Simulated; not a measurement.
**Rh: which structure is lowest**

Which of 2 starting structures gives the lowest energy for Rh? Each is relaxed alike.

Computed with an electronic-structure code (DFT r2SCAN, scalar-relativistic, plane waves, PAW, unless a step's input says otherwise).

## 1. Starting point

Symmetry: R-3m, No. 166, trigonal system. Conventional cell: a = 2.873 Å, b = 2.873 Å, c = 5.565 Å, α = 90.00°, β = 90.00°, γ = 120.00°. Rh (site symmetry -3m) is surrounded by 6 Rh at 2.49 Å.

As a file:

```
CELL_PARAMETERS angstrom
1.43653 0.82938 1.85503
-1.43653 0.82938 1.85503
0.00000 -1.65876 1.85503
ATOMIC_POSITIONS crystal
Rh 0.00000 0.00000 0.00000
```

This is candidate A: alpha-mercury type (R-3m, No. 166).

## 2. Probe: one point at the start (candidate A)

input.yaml

```yaml
crystal:
  lattice:
    - [1.4365265516, 0.8293789913, 1.8550285964]
    - [-1.4365265516, 0.8293789913, 1.8550285964]
    - [0.0, -1.6587579825, 1.8550285964]
  atoms:
    - { symbol: Rh, position: [0.0, 0.0, 0.0] }
basis:
  ecutwfc: 500
kpoints:
  mp_grid: { grid: [9, 9, 9] }
hamiltonian:
  xc: r2scan
scf:
  occupations: { method: gaussian, width: 0.1 }
  lower_state_search: "off"
output:
  forces: true
  stress: true
  eigenvalues: true
```

The program printed (excerpt; [...] marks lines left out):

```text
Warning: RAYON_NUM_THREADS=1 ignored (pool sized by the plan → 1); use --threads N
[...]
Pseudopotentials: kind: paw
Pseudopotential: Rh, paw, valence charge 17, recommended cutoff 500 eV (meta_gga), Rh.paw
Functional definition: r2SCAN
[...]
Crystal: 1 atoms, lattice volume = 13.261 Å³
Basis set: ecut = 500 eV, 343 PW (Γ), exchange–correlation on 80×80×80 points (64 copies of the dense FFT grid, shifted against one another)
Bands: 13, of which v1, the nominal top of the filled ones, is band 9 counted from 1 (8 counted from 0)
Symmetry: 12 space group operations
Space group: R-3m (ITA 166), of the structure as read, at distance tolerance 2.4e-5 Å
k-points: 85 of 729
[...]
SCF iter   1: F=-6414.621006 eV  HF=-6414.608695 eV  |F-HF|=1.23e-2  |Δ(HF+E_count)|=         —  Δρ=1.33e-2  dr2=5.97e-3  dr2_τ=1.19e-2  ethr=1.77e-3  ⟨swp⟩=5.3  Hψ=6653  notcnv=0
[...]
SCF iter   7: F=-6414.622183 eV  HF=-6414.622183 eV  |F-HF|=1.08e-9  |Δ(HF+E_count)|=   2.15e-8  Δρ=1.18e-5  dr2=1.41e-8  dr2_τ=4.35e-10  ethr=5.88e-10  ⟨swp⟩=5.6  Hψ=4634  notcnv=0
[...]
SCF converged after 7 iterations
Free energy (F): -6414.622183 eV
[...]
E sigma→0 (E₀):  -6414.616953 eV
Entropy (-TS):   -0.010459 eV (-10.459 meV/atom)
Fermi energy:    23.105931 eV
[...]
--- Forces (eV/Å), atoms counted from 1 ---
  atom   1  Rh     0.00000000     0.00000000     0.00000000
[...]
--- Stress (GPa, compression-positive) ---
        2.975249       0.000000       0.000000
        0.000000       2.975249       0.000000
        0.000000       0.000000      83.350030
  P = ⅓ Tr σ = 29.7668 GPa (297.668 kbar)
--- Band table (eV; the first three rows and the last of 85) ---
  k-point 0: bands = ["-57.9166", "-24.4649", "-24.4649", "-24.3809", "14.9718", "18.3686", "18.3686", "22.1745", "22.8630", "22.8630", "39.6725", "43.8130", "43.8130"]
[...]
```

Run time: 2.5 s. Hardware: 1 thread of an Arm CPU, shared host; peak memory 0.35 GiB.

From the probe: pressure 29.8 GPa, largest force 0.00 eV/Å, gap on this mesh none (metal). Stress or forces are large, so a loose relaxation on a coarse mesh comes first.

## 3. A loose first relaxation (candidate A)

Changes to input.yaml since step 2:

```diff
@@ -20 +20,6 @@
   eigenvalues: true
+relax:
+  adjacent_minimum: "off"
+  f_tol: 0.04
+  max_steps: 70
+  cell: { stress_tol: 0.4 }
```

The program printed:

```text
Warning: RAYON_NUM_THREADS=1 ignored (pool sized by the plan → 1); use --threads N
Engine: dft, aarch64-unknown-linux-gnu
[... 3 set-up lines as earlier in the session ...]
  parameter k0 = 0.174
  parameter k1 = 0.065
  parameter a1 = 4.9479
  exchange = r2scan_x(k0 = k0, k1 = k1, a1 = a1)
  correlation = r2scan_c
Crystal: 1 atoms, lattice volume = 13.261 Å³
Basis set: ecut = 500 eV, 343 PW (Γ), exchange–correlation on 80×80×80 points (64 copies of the dense FFT grid, shifted against one another)
Bands: 13, of which v1, the nominal top of the filled ones, is band 9 counted from 1 (8 counted from 0)
[... 2 set-up lines as earlier in the session ...]
k-points: 85 of 729
Non-local potential: Rh, projectors of the file, l = 0: 3, l = 1: 2, l = 2: 2, l = 3: 1
PAW form: soft (Blöchl's): semilocal exchange-correlation on the pseudo side does not see the compensation charge
PAW frozen core: Rh, regenerated for the run's functional (the file was generated under x = pbe(κ = 0.804, μ = 0.2195149727645171), c = pbe(β = 0.06672455060314922))
PAW one-centre angular grid: Rh, 590 points (default); XC on 160 Gauss nodes
Initial density: superposition of atomic densities (neutral atoms: chi_scale 0, normalization atom), corrected by the library's trained network
Initial wavefunctions: pseudopotential atomic-orbital guess
Functional: x = r2scan, c = r2scan; τ floored in thin density (d = 2e-4 eV/Å³)
SCF iter   1: F=-6414.621006 eV  HF=-6414.608695 eV  |F-HF|=1.23e-2  |Δ(HF+E_count)|=         —  Δρ=1.33e-2  dr2=5.97e-3  dr2_τ=1.19e-2  ethr=1.77e-3  ⟨swp⟩=5.3  Hψ=6653  notcnv=0
preconditioner: auto → none  [metal: Δε(μ)=0.013 eV  Ē_g=15.183 eV  σ=0.100 eV  W_gap=0.07  n_scr=6 (ndim 8)  ℏωp=30.6 eV  f_vac=0.000  D(μ)=2.10/eV (n_scr^D=32)  sad-step TF]
SCF iter   2: F=-6414.621707 eV  HF=-6414.621971 eV  |F-HF|=2.64e-4  |Δ(HF+E_count)|=   1.33e-2  Δρ=8.35e-3  dr2=3.47e-3  dr2_τ=3.03e-4  ethr=3.51e-5  ⟨swp⟩=2.3  Hψ=2753  notcnv=0  defer=19
SCF iter   3: F=-6414.620651 eV  HF=-6414.623128 eV  |F-HF|=2.48e-3  |Δ(HF+E_count)|=   1.16e-3  Δρ=5.29e-3  dr2=3.28e-3  dr2_τ=2.96e-4  ethr=2.04e-5  ⟨swp⟩=2.2  Hψ=2078  notcnv=0  defer=19
SCF iter   4: F=-6414.622157 eV  HF=-6414.622185 eV  |F-HF|=2.78e-5  |Δ(HF+E_count)|=   9.43e-4  Δρ=7.70e-4  dr2=6.02e-5  dr2_τ=1.15e-5  ethr=1.93e-5  ⟨swp⟩=2.4  Hψ=1865  notcnv=0  defer=19
SCF iter   5: F=-6414.622182 eV  HF=-6414.622181 eV  |F-HF|=2.73e-7  |Δ(HF+E_count)|=   3.57e-6  Δρ=1.91e-4  dr2=2.33e-6  dr2_τ=2.73e-7  ethr=3.54e-7  ⟨swp⟩=2.3  Hψ=1633  notcnv=0  defer=19
SCF iter   6: F=-6414.622182 eV  HF=-6414.622183 eV  |F-HF|=4.73e-8  |Δ(HF+E_count)|=   1.15e-6  Δρ=4.37e-5  dr2=2.14e-7  dr2_τ=9.46e-9  ethr=1.37e-8  ⟨swp⟩=2.0  Hψ=1707  notcnv=0  defer=19
SCF iter   7: F=-6414.622183 eV  HF=-6414.622183 eV  |F-HF|=1.08e-9  |Δ(HF+E_count)|=   2.15e-8  Δρ=1.18e-5  dr2=1.41e-8  dr2_τ=4.35e-10  ethr=5.88e-10  ⟨swp⟩=5.6  Hψ=4634  notcnv=0
SCF 1 converged in 7 iterations: F = -6414.622183 eV  dr2 = 1.41e-8
relax step   1: F+E_penalty+E_count = -6414.62218256 eV  Δ(F+E_penalty+E_count) = +0.000e0 eV  max|allowed force component| = 0.000e0 eV/Å  Δτ_max = 0.0000 Å  P = +29.767 GPa  Ω = 13.261 Å³  (7 SCF iters, dr2 threshold 1.00e-7 eV, accepted)
Crystal: 1 atoms, lattice volume = 13.824 Å³
Basis set: ecut = 500 eV, 349 PW (Γ), exchange–correlation on 80×80×80 points (64 copies of the dense FFT grid, shifted against one another)
Initial density: handed on by an earlier stage of this run
Initial wavefunctions: those handed on with the density
iter 1 solved again at ethr=1.45e-5 eV; its pass at ethr=3.10e-3 eV (dr2=2.46e-3 eV) is discarded
SCF iter   1: F=-6414.885511 eV  HF=-6414.790715 eV  |F-HF|=9.48e-2  |Δ(HF+E_count)|=         —  Δρ=6.02e-3  dr2=2.48e-3  dr2_τ=1.23e-1  ethr=1.45e-5  ⟨swp⟩=2.0  Hψ=8913  notcnv=0
preconditioner: auto → none  [metal: Δε(μ)=0.027 eV  Ē_g=14.577 eV  σ=0.100 eV  W_gap=0.15  n_scr=6 (ndim 8)  ℏωp=30.0 eV  f_vac=0.000  D(μ)=1.77/eV (n_scr^D=20)]
SCF iter   2: F=-6414.890045 eV  HF=-6414.895397 eV  |F-HF|=5.35e-3  |Δ(HF+E_count)|=   1.05e-1  Δρ=8.40e-3  dr2=8.00e-3  dr2_τ=5.76e-4  ethr=1.45e-5  ⟨swp⟩=2.0  Hψ=2550  notcnv=0  recentre
SCF iter   3: F=-6414.892586 eV  HF=-6414.893849 eV  |F-HF|=1.26e-3  |Δ(HF+E_count)|=   1.55e-3  Δρ=5.11e-3  dr2=2.34e-3  dr2_τ=1.75e-4  ethr=1.45e-5  ⟨swp⟩=2.4  Hψ=2025  notcnv=0
SCF iter   4: F=-6414.893162 eV  HF=-6414.893500 eV  |F-HF|=3.38e-4  |Δ(HF+E_count)|=   3.49e-4  Δρ=3.45e-3  dr2=8.64e-4  dr2_τ=5.08e-5  ethr=1.38e-5  ⟨swp⟩=1.0  Hψ=1445  notcnv=0
SCF iter   5: F=-6414.893363 eV  HF=-6414.893489 eV  |F-HF|=1.26e-4  |Δ(HF+E_count)|=   1.10e-5  Δρ=1.98e-3  dr2=3.76e-4  dr2_τ=2.00e-5  ethr=5.08e-6  ⟨swp⟩=2.1  Hψ=2058  notcnv=0
SCF iter   6: F=-6414.893326 eV  HF=-6414.893548 eV  |F-HF|=2.22e-4  |Δ(HF+E_count)|=   5.85e-5  Δρ=1.98e-3  dr2=4.58e-4  dr2_τ=1.21e-5  ethr=2.21e-6  ⟨swp⟩=1.0  Hψ=1453  notcnv=0
SCF iter   7: F=-6414.893364 eV  HF=-6414.893549 eV  |F-HF|=1.84e-4  |Δ(HF+E_count)|=   1.08e-6  Δρ=1.67e-3  dr2=3.39e-4  dr2_τ=9.35e-6  ethr=2.21e-6  ⟨swp⟩=1.0  Hψ=1445  notcnv=0
SCF iter   8: F=-6414.893476 eV  HF=-6414.893492 eV  |F-HF|=1.68e-5  |Δ(HF+E_count)|=   5.62e-5  Δρ=5.00e-4  dr2=3.04e-5  dr2_τ=8.19e-7  ethr=1.99e-6  ⟨swp⟩=2.0  Hψ=1821  notcnv=0
SCF iter   9: F=-6414.893487 eV  HF=-6414.893488 eV  |F-HF|=1.41e-6  |Δ(HF+E_count)|=   4.37e-6  Δρ=1.45e-4  dr2=2.55e-6  dr2_τ=7.71e-8  ethr=1.79e-7  ⟨swp⟩=2.0  Hψ=1567  notcnv=0
SCF iter  10: F=-6414.893488 eV  HF=-6414.893488 eV  |F-HF|=4.24e-8  |Δ(HF+E_count)|=   4.37e-7  Δρ=2.53e-5  dr2=7.72e-8  dr2_τ=2.59e-9  ethr=5.88e-10  ⟨swp⟩=3.2  Hψ=4653  notcnv=0
SCF 2 converged in 10 iterations: F = -6414.893488 eV  dr2 = 7.72e-8
relax step   2: F+E_penalty+E_count = -6414.89348756 eV  Δ(F+E_penalty+E_count) = -2.713e-1 eV  max|allowed force component| = 0.000e0 eV/Å  Δτ_max = 0.0000 Å  P = +9.557 GPa  Ω = 13.824 Å³  energy of the carried Pulay correction = -1.867e-4 eV  (10 SCF iters, dr2 threshold 1.00e-7 eV, accepted)
Crystal: 1 atoms, lattice volume = 13.808 Å³
Basis set: ecut = 500 eV, 337 PW (Γ), exchange–correlation on 80×80×80 points (64 copies of the dense FFT grid, shifted against one another)
iter 1 solved again at ethr=4.24e-5 eV; its pass at ethr=3.10e-3 eV (dr2=7.21e-3 eV) is discarded
SCF iter   1: F=-6415.103906 eV  HF=-6415.025075 eV  |F-HF|=7.88e-2  |Δ(HF+E_count)|=         —  Δρ=1.22e-2  dr2=7.04e-3  dr2_τ=1.08e-1  ethr=4.24e-5  ⟨swp⟩=1.2  Hψ=9188  notcnv=0
preconditioner: auto → none  [metal: Δε(μ)=0.029 eV  Ē_g=14.599 eV  σ=0.100 eV  W_gap=0.16  n_scr=6 (ndim 8)  ℏωp=30.0 eV  f_vac=0.000  D(μ)=1.48/eV (n_scr^D=14)]
SCF iter   2: F=-6415.110778 eV  HF=-6415.110855 eV  |F-HF|=7.71e-5  |Δ(HF+E_count)|=   8.58e-2  Δρ=3.89e-3  dr2=9.28e-4  dr2_τ=1.91e-4  ethr=4.14e-5  ⟨swp⟩=2.0  Hψ=2550  notcnv=0
SCF iter   3: F=-6415.110969 eV  HF=-6415.110911 eV  |F-HF|=5.78e-5  |Δ(HF+E_count)|=   5.55e-5  Δρ=1.54e-3  dr2=1.09e-4  dr2_τ=2.62e-5  ethr=5.46e-6  ⟨swp⟩=2.0  Hψ=2043  notcnv=0
SCF iter   4: F=-6415.110979 eV  HF=-6415.110976 eV  |F-HF|=3.59e-6  |Δ(HF+E_count)|=   6.46e-5  Δρ=5.58e-4  dr2=1.26e-5  dr2_τ=3.86e-6  ethr=6.41e-7  ⟨swp⟩=2.5  Hψ=1936  notcnv=0
SCF iter   5: F=-6415.110982 eV  HF=-6415.110982 eV  |F-HF|=5.45e-7  |Δ(HF+E_count)|=   6.05e-6  Δρ=1.91e-4  dr2=2.43e-6  dr2_τ=2.67e-7  ethr=7.38e-8  ⟨swp⟩=2.6  Hψ=1851  notcnv=0
SCF iter   6: F=-6415.110983 eV  HF=-6415.110983 eV  |F-HF|=2.82e-8  |Δ(HF+E_count)|=   1.05e-6  Δρ=1.92e-5  dr2=1.47e-8  dr2_τ=2.89e-9  ethr=5.88e-10  ⟨swp⟩=3.3  Hψ=4731  notcnv=0
SCF 3 converged in 6 iterations: F = -6415.110983 eV  dr2 = 1.47e-8
relax step   3: F+E_penalty+E_count = -6415.11098274 eV  Δ(F+E_penalty+E_count) = -2.175e-1 eV  max|allowed force component| = 0.000e0 eV/Å  Δτ_max = 0.0000 Å  P = +3.153 GPa  Ω = 13.808 Å³  energy of the carried Pulay correction = -2.213e-4 eV  (6 SCF iters, dr2 threshold 1.00e-7 eV, accepted)
[... 10 lines left out ...]
relax step   4: F+E_penalty+E_count = -6415.24197127 eV  Δ(F+E_penalty+E_count) = -1.310e-1 eV  max|allowed force component| = 0.000e0 eV/Å  Δτ_max = 0.0000 Å  P = +3.602 GPa  Ω = 13.582 Å³  energy of the carried Pulay correction = -2.002e-4 eV  (6 SCF iters, dr2 threshold 1.00e-7 eV, accepted)
[... 10 lines left out ...]
relax step   5: F+E_penalty+E_count = -6415.26239665 eV  Δ(F+E_penalty+E_count) = -2.043e-2 eV  max|allowed force component| = 0.000e0 eV/Å  Δτ_max = 0.0000 Å  P = -0.094 GPa  Ω = 13.724 Å³  energy of the carried Pulay correction = -2.605e-4 eV  (6 SCF iters, dr2 threshold 1.00e-7 eV, accepted)
[... 8 lines left out ...]
relax step   6: F+E_penalty+E_count = -6415.26315567 eV  Δ(F+E_penalty+E_count) = -7.590e-4 eV  max|allowed force component| = 0.000e0 eV/Å  Δτ_max = 0.0000 Å  P = -0.008 GPa  Ω = 13.718 Å³  energy of the carried Pulay correction = -2.632e-4 eV  (4 SCF iters, dr2 threshold 1.00e-7 eV, accepted)
[... 10 lines left out ...]
relax step   7: F+E_penalty+E_count = -6415.26426956 eV  Δ(F+E_penalty+E_count) = -1.114e-3 eV  max|allowed force component| = 0.000e0 eV/Å  Δτ_max = 0.0000 Å  P = +0.093 GPa  Ω = 13.718 Å³  stress off target by 5.09e-1 GPa  SCF on the basis re-selected at this cell (its energy is not comparable with the rows above)  (6 SCF iters)
[... 9 lines left out ...]
relax step   8: F+E_penalty+E_count = -6415.26429690 eV  Δ(F+E_penalty+E_count) = -2.734e-5 eV  max|allowed force component| = 0.000e0 eV/Å  Δτ_max = 0.0000 Å  P = +0.008 GPa  Ω = 13.722 Å³  energy of the carried Pulay correction = -8.991e-7 eV  (3 SCF iters, dr2 threshold 1.00e-7 eV, accepted)
iter 1 solved again at ethr=1.73e-8 eV; its pass at ethr=3.10e-3 eV (dr2=2.94e-6 eV) is discarded
SCF iter   1: F=-6415.264297 eV  HF=-6415.264277 eV  |F-HF|=1.99e-5  |Δ(HF+E_count)|=         —  Δρ=1.74e-4  dr2=1.24e-7  dr2_τ=1.47e-8  ethr=1.73e-8  ⟨swp⟩=3.0  Hψ=9937  notcnv=0
preconditioner: auto → none  [metal: Δε(μ)=0.034 eV  Ē_g=14.698 eV  σ=0.100 eV  W_gap=0.19  n_scr=0 (ndim 8)  ℏωp=30.1 eV  f_vac=0.000  D(μ)=1.44/eV (n_scr^D=14)]
SCF iter   2: F=-6415.264296 eV  HF=-6415.264291 eV  |F-HF|=5.69e-6  |Δ(HF+E_count)|=   1.37e-5  Δρ=8.62e-5  dr2=2.42e-8  dr2_τ=3.75e-7  ethr=7.28e-10  ⟨swp⟩=2.3  Hψ=1459  notcnv=0
SCF iter   3: F=-6415.264296 eV  HF=-6415.264296 eV  |F-HF|=1.26e-7  |Δ(HF+E_count)|=   5.57e-6  Δρ=1.37e-5  dr2=2.86e-9  dr2_τ=8.67e-9  ethr=1.42e-10  ⟨swp⟩=2.0  Hψ=1503  notcnv=0
SCF iter   4: F=-6415.264296 eV  HF=-6415.264296 eV  |F-HF|=2.70e-9  |Δ(HF+E_count)|=   1.25e-7  Δρ=2.31e-6  dr2=1.44e-10  dr2_τ=1.98e-10  ethr=3.76e-12  ⟨swp⟩=4.5  Hψ=3813  notcnv=0
SCF 9 converged in 4 iterations: F = -6415.264296 eV  dr2 = 1.44e-10
relax step   9: F+E_penalty+E_count = -6415.26429642 eV  Δ(F+E_penalty+E_count) = +4.726e-7 eV  max|allowed force component| = 0.000e0 eV/Å  Δτ_max = 0.0000 Å  P = +0.009 GPa  Ω = 13.722 Å³  stress off target by 1.20e-2 GPa  SCF on the basis re-selected at this cell (its energy is not comparable with the rows above)  (4 SCF iters)
basis re-selected at this cell: Δ(F+E_penalty+E_count) = +4.726e-7 eV, ΔP = +0.001 GPa vs the last step (what re-selecting the basis moved, of the pressure what is left beyond the Pulay correction that the steps carried, after the strain that the cell walked since its last selection, with what the two solves' SCF thresholds leave and, on support functions, any second-order correction that the steps lacked; it is no measure of the basis error at this ecutwfc). This SCF's stress stands 1.20e-2 GPa from its target on what of the cell is left free (relax.cell.stress_tol is 4.00e-1 GPa) and its largest allowed force component is 0.00e0 eV/Å (relax.f_tol is 4.00e-2 eV/Å): within both
SCF converged after 4 iterations
Free energy (F): -6415.264296 eV
Harris-Foulkes:  -6415.264296 eV  (|F-HF|=2.70e-9)
Internal energy: -6415.257076 eV  (E = F + TS)
E sigma→0 (E₀):  -6415.260686 eV
Entropy (-TS):   -0.007220 eV (-7.220 meV/atom)
Fermi energy:    22.188921 eV
--- Per-component energies (eV) ---
  E_band       = -101.804980
  E_kinetic    = 573.126711
  E_local      = -1561.345522  (includes V_loc(G=0)·N_el)
  E_nonlocal   = 355.259883
  E_hartree    = 549.350963
  E_xc         = -216.838184
  E_vxc        = -314.178481  (∫ρ·V_xc dr)
  E_paw        = -3604.148958  (= ΣΔE_a)
  E_vpaw       = -274.628262  (= ΣTr[D̂ρ^β])
  E_aug_tail   = 0.000688  (compensation charges beyond the density's cutoff)
  E_vtau       = 21.257597  (kinetic-family band-sum trace: ∫τ·v_τ [+ j·A + Jᵃ·Aᵃ] dr)
  E_ewald      = -2510.292698
  E_core_change = -0.369959  (= ΣΔE_core)
  E_smearing   = -0.007220  (= −TS)
  E_closure    = 0.000000  (closes the sum)
  Σ components = -6415.264296   (vs F -6415.264296, Δ=0.00e0)
--- Forces (eV/Å), atoms counted from 1 ---
  atom   1  Rh     0.00000000    -0.00000000     0.00000000
  max |Σ_I F_I| component: 8.22e-32 eV/Å
--- Stress (GPa, compression-positive) ---
        0.007004       0.000000      -0.000000
        0.000000       0.007004       0.000000
       -0.000000       0.000000       0.011957
  P = ⅓ Tr σ = 0.0087 GPa (0.087 kbar)
--- Band table (eV; the first three rows and the last of 85) ---
  k-point 0: bands = ["-58.9022", "-25.5354", "-25.5354", "-25.5354", "14.0958", "19.0737", "19.0737", "19.0739", "21.1781", "21.1781", "38.7453", "44.3801", "44.3801"]
  k-point 1: bands = ["-58.8878", "-25.6295", "-25.5481", "-25.5481", "14.5990", "18.8723", "19.2576", "19.2577", "21.0901", "21.0901", "39.4285", "42.2837", "45.1113"]
  k-point 2: bands = ["-58.8512", "-25.8645", "-25.5801", "-25.5801", "15.7184", "18.7952", "19.4573", "19.4575", "21.2231", "21.2231", "38.9298", "40.4498", "47.0137"]
  k-point 84: bands = ["-58.7722", "-26.2838", "-25.7098", "-25.6566", "16.2859", "18.6551", "19.2819", "20.9703", "22.6891", "25.4233", "31.3843", "38.8922", "42.8197"]
--- Relaxed structure (7 steps of the walk, 7 accepted, 2 SCFs on fresh bases) ---
  F+E_penalty+E_count = -6415.26429642 eV   max|allowed force component| = 0.000e0 eV/Å   (the final SCF, on the basis selected at the relaxed cell)
  cell:  # Å, volume = 13.7216 Å³
    - [1.3436257463556844, 0.7757426863682793, 2.194105114633644]
    - [-1.3436257463556844, 0.7757426863682793, 2.194105114633644]
    - [2.477050669220532e-34, -1.5514853726774192, 2.1941051146545534]
  atoms:
    - { symbol: Rh, position: [0.0, 0.0, 0.0] }
```

Run time: 22 s. Hardware: 1 thread of an Arm CPU, shared host; peak memory 0.37 GiB.

Step by step:

| step | E - E(step 1) (eV/cell) | largest force component (eV/Å) | pressure (GPa) | volume (Å³) |
| --- | --- | --- | --- | --- |
| 1 | 0.0000 | 0.0000 | 29.77 | 13.26 |
| 2 | -0.2713 | 0.0000 | 9.56 | 13.82 |
| 3 | -0.4888 | 0.0000 | 3.15 | 13.81 |
| 4 | -0.6198 | 0.0000 | 3.60 | 13.58 |
| 5 | -0.6402 | 0.0000 | -0.09 | 13.72 |
| 6 | -0.6410 | 0.0000 | -0.01 | 13.72 |
| 7 | -0.6421 | 0.0000 | 0.09 | 13.72 |
| 8 | -0.6421 | 0.0000 | 0.01 | 13.72 |
| 9 | -0.6421 | 0.0000 | 0.01 | 13.72 |

Step 1 is the start. Steps 7, 9 each repeat the geometry before them on a plane-wave basis chosen anew, so the energy can jump there without any move.

Lengths and angles in the start's conventional setting:

|  | before | after | change |
| --- | --- | --- | --- |
| a (Å) | 2.873 | 2.687 | -6.5 % |
| b (Å) | 2.873 | 2.687 | -6.5 % |
| c (Å) | 5.565 | 6.582 | +18.3 % |
| volume (Å³/atom) | 13.26 | 13.72 | +3.5 % |
| shortest distance (Å) | 2.488 | 2.687 | +8.0 % |
| space group (0.01 Å) | R-3m | Fm-3m | changed |

## 4. Full relaxation (candidate A)

input.yaml

```yaml
crystal:
  lattice:
    - [0.0, 1.9001660915, 1.9001660915]
    - [1.9001660915, 0.0, 1.9001660915]
    - [1.9001660915, 1.9001660915, 0.0]
  atoms:
    - { symbol: Rh, position: [0.0, 0.0, 0.0] }
basis:
  ecutwfc: 500
kpoints:
  mp_grid: { grid: [24, 24, 24] }
hamiltonian:
  xc: r2scan
scf:
  occupations: { method: gaussian, width: 0.1 }
output:
  forces: true
  stress: true
  eigenvalues: true
relax:
  adjacent_minimum: "off"
  f_tol: 0.01
  max_steps: 80
  cell: { stress_tol: 0.05 }
```

The program printed (excerpt; [...] marks lines left out):

```text
Warning: RAYON_NUM_THREADS=1 ignored (pool sized by the plan → 1); use --threads N
[...]
[... 3 set-up lines as earlier in the session ...]
[...]
Crystal: 1 atoms, lattice volume = 13.722 Å³
Basis set: ecut = 500 eV, 339 PW (Γ), exchange–correlation on 80×80×80 points (64 copies of the dense FFT grid, shifted against one another)
Bands: 13, of which v1, the nominal top of the filled ones, is band 9 counted from 1 (8 counted from 0)
Symmetry: 48 space group operations
Space group: Fm-3m (ITA 225), of the structure as read, at distance tolerance 2.4e-5 Å
k-points: 413 of 13824
[...]
SCF iter   1: F=—  HF=-6415.265072 eV  |F-HF|=—  |Δ(HF+E_count)|=         —  Δρ=1.02e-2  dr2=3.81e-3  dr2_τ=9.88e-3  ethr=1.77e-3  ⟨swp⟩=5.3  Hψ=30465  notcnv=0
[...]
--- Forces (eV/Å), atoms counted from 1 ---
  atom   1  Rh    -0.00000000     0.00000000    -0.00000000
[...]
--- Stress (GPa, compression-positive) ---
       -0.000240      -0.000000      -0.000000
       -0.000000      -0.000240      -0.000000
       -0.000000      -0.000000      -0.000240
  P = ⅓ Tr σ = -0.0002 GPa (-0.002 kbar)
--- Band table (eV; the first three rows and the last of 413) ---
  k-point 0: bands = ["-58.8782", "-25.5119", "-25.5119", "-25.5119", "14.1082", "19.0934", "19.0934", "19.0934", "21.1947", "21.1947", "38.7512", "44.4013", "44.4013"]
[...]
--- Relaxed structure (3 steps of the walk, 3 accepted, 1 SCFs on fresh bases) ---
  F+E_penalty+E_count = -6415.27648874 eV   max|allowed force component| = 0.000e0 eV/Å   (the final SCF, on the basis selected at the relaxed cell)
  cell:  # Å, volume = 13.7150 Å³
    - [-3.4393761222045233e-34, 1.8998633122371147, 1.8998633122371147]
    - [1.8998633122371147, 2.1655331139806256e-34, 1.8998633122371147]
    - [1.8998633122371147, 1.8998633122371147, 5.095372032895588e-35]
  atoms:
    - { symbol: Rh, position: [0.0, 0.0, 0.0] }
```

It took 35 s on 1 thread of an Arm CPU, shared host; peak memory 0.46 GiB.

The steps of the relaxation:

```
step  E - E(step 1) (eV/cell)  largest force component (eV/Å)  pressure (GPa)  volume (Å³)
   1                   0.0000                          0.0000           -0.13        13.72
   2                   0.0000                          0.0000            0.11        13.71
   3                   0.0000                          0.0000            0.00        13.72
   4                   0.0000                          0.0000            0.00        13.72
```

Step 1 is the start. Step 4 repeats the geometry before it on a plane-wave basis chosen anew for that cell, so its energy need not be comparable with the rows above.

Lengths and angles in the start's conventional setting:

|  | before | after | change |
| --- | --- | --- | --- |
| a (Å) | 3.800 | 3.800 | 0.0 % |
| b (Å) | 3.800 | 3.800 | 0.0 % |
| c (Å) | 3.800 | 3.800 | 0.0 % |
| volume (Å³/atom) | 13.72 | 13.72 | 0.0 % |
| shortest distance (Å) | 2.687 | 2.687 | 0.0 % |
| space group (0.01 Å) | Fm-3m | Fm-3m | same |

The run keeps the 48 symmetry operations of the start, so it could not have lowered the symmetry.

## 5. Candidate B: simple cubic type (Pm-3m, No. 221)

It takes space group Pm-3m (No. 221, cubic). The conventional cell has a = 2.435 Å, b = 2.435 Å, c = 2.435 Å, α = 90.00°, β = 90.00°, γ = 90.00°. Rh (site symmetry m-3m) is surrounded by 6 Rh at 2.43 Å.

```
Rh
1.0
     2.43465    0.00000    0.00000
     0.00000    2.43465    0.00000
     0.00000    0.00000    2.43465
Rh
1
Cartesian
  0.0000 0.0000 0.0000
```

[end of part 1 of 2]
